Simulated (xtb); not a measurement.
**GFN1-xTB run of C6H12Cl4Si4 (SMILES Cl[Si@]12C[Si@]3(Cl)C[Si@](Cl)(C1)C[Si@](Cl)(C2)C3)**

We compute a single-point energy of C6H12Cl4Si4. 

The results are computed with xtb 6.7.1.

4 further runs of the same task are left out: 4 set aside as unsound or not needed.

### Step 1. The system as given

The species is C6H12Cl4Si4 (26 atoms), meant as a singlet with charge 0. As SMILES, `Cl[Si@]12C[Si@]3(Cl)C[Si@](Cl)(C1)C[Si@](Cl)(C2)C3`. The coordinates come from a GFN2-xTB relaxation. This is one conformer, not always the lowest.

Some bond lengths: Cl1–Si2 2.037 Å, Si2–C3 1.902 Å, C3–Si4 1.902 Å, Si4–Cl5 2.037 Å, Si4–C6 1.902 Å, C6–Si7 1.902 Å, Si7–Cl8 2.037 Å, Si2–C9 1.902 Å, Si7–C9 1.902 Å, Si7–C10 1.902 Å, C10–Si11 1.902 Å, Si11–Cl12 2.037 Å, Si2–C13 1.902 Å, Si11–C13 1.902 Å, Si4–C14 1.902 Å, Si11–C14 1.902 Å. Some angles: Cl1–Si2–C3 110.4°, Cl1–Si2–C9 110.4°, Cl1–Si2–C13 110.3°, C3–Si2–C9 108.5°, C3–Si2–C13 108.6°, C9–Si2–C13 108.6°, Si2–C3–Si4 111.3°, C3–Si4–Cl5 110.4°, C3–Si4–C6 108.6°, C3–Si4–C14 108.6°.

### Step 2. A single-point energy at GFN1-xTB

The input, input.inp:

```
$chrg 0
$spin 0
$scc
   broydamp=0.6
$end
```

The input, start.xyz:

```xyz
26

Cl    -3.958350     0.104350     0.009330
Si    -1.922420     0.050410     0.004260
C     -1.217650     1.720010    -0.573960
Si     0.684520     1.698540    -0.586800
Cl     1.409200     3.497440    -1.208930
C      1.266940     0.311990    -1.751750
Si     0.602260    -1.381130    -1.194740
Cl     1.239530    -2.844260    -2.460270
C     -1.298580    -1.308930    -1.171240
C      1.218140    -1.720050     0.572930
Si     0.635310    -0.367820     1.777430
Cl     1.308570    -0.757280     3.659720
C     -1.265970    -0.312810     1.752480
C      1.297410     1.309620     1.171540
H     -1.591910     1.954950    -1.568760
H     -1.574370     2.517640     0.075150
H      0.940640     0.521650    -2.768830
H      2.354740     0.289490    -1.785690
H     -1.674800    -1.129820    -2.176870
H     -1.701880    -2.273770    -0.869010
H      2.305040    -1.779710     0.581360
H      0.863020    -2.692720     0.908640
H     -1.623920     0.444610     2.447490
H     -1.668150    -1.259180     2.109540
H      0.986940     2.098240     1.854580
H      2.385750     1.308560     1.192410
```

Started as:

```sh
$ xtb start.xyz --sp --gfn 1 --input input.inp > xtb.out
```

Output:

```text
* xtb version 6.7.1
[...]
          :  # basis functions                 128          :
[...]
          :  # electrons                        80          :
[...]
          :  Hamiltonian                  GFN1-xTB          :
[...]
          :  net charge                          0          :
          :  unpaired electrons                  0          :
[...]
   *** convergence criteria satisfied after 9 iterations ***
[...]
         ::                     SUMMARY                     ::
         :::::::::::::::::::::::::::::::::::::::::::::::::::::
         :: total energy             -43.881900157426 Eh    ::
         :: gradient norm              0.037185260002 Eh/a0 ::
         :: HOMO-LUMO gap              6.078356431974 eV    ::
         ::.................................................::
         :: SCC energy               -44.244132817980 Eh    ::
         :: -> electrostatic           0.012810961822 Eh    ::
         :: repulsion energy           0.386798765148 Eh    ::
         :: dispersion energy         -0.024566104594 Eh    ::
         :: halogen bond corr.         0.000000000000 Eh    ::
         :: add. restraining           0.000000000000 Eh    ::
         :: total charge              -0.000000000000 e     ::
         :::::::::::::::::::::::::::::::::::::::::::::::::::::
[...]
        40        2.0000           -0.4063890             -11.0584 (HOMO)
        41                         -0.1830135              -4.9801 (LUMO)
[...]
     #   Z sym  total        # sym  WBO       # sym  WBO       # sym  WBO
 ---------------------------------------------------------------------------
     1  17 Cl   1.419 --     2 Si   1.309
     2  14 Si   4.773 --     1 Cl   1.309     3 C    0.978     9 C    0.978
                            13 C    0.978
     3   6 C    3.945 --     2 Si   0.978     4 Si   0.978    16 H    0.903
                            15 H    0.903
     4  14 Si   4.773 --     5 Cl   1.309    14 C    0.978     6 C    0.978
                             3 C    0.978
     5  17 Cl   1.419 --     4 Si   1.309
     6   6 C    3.945 --     7 Si   0.978     4 Si   0.978    17 H    0.903
                            18 H    0.903
     7  14 Si   4.773 --     8 Cl   1.309     6 C    0.978    10 C    0.978
                             9 C    0.978
     8  17 Cl   1.419 --     7 Si   1.309
[...]
          | TOTAL ENERGY              -43.881900157426 Eh   |
          | GRADIENT NORM               0.037185260002 Eh/α |
          | HOMO-LUMO GAP               6.078356431974 eV   |
           -------------------------------------------------
[...]
```

Standard error:

```text
normal termination of xtb
```

Wall time 0.1 s (1 thread of Intel Xeon 6975P-C (Granite Rapids), shared host).

### Step 3. What came out

Level: GFN1-xTB.

```
         quantity          value
     total energy   -43.88190 Eh
    dipole moment         0.00 D
      HOMO energy      -11.06 eV
      LUMO energy       -4.98 eV
    HOMO–LUMO gap        6.08 eV
dispersion energy  -64.50 kJ/mol
```
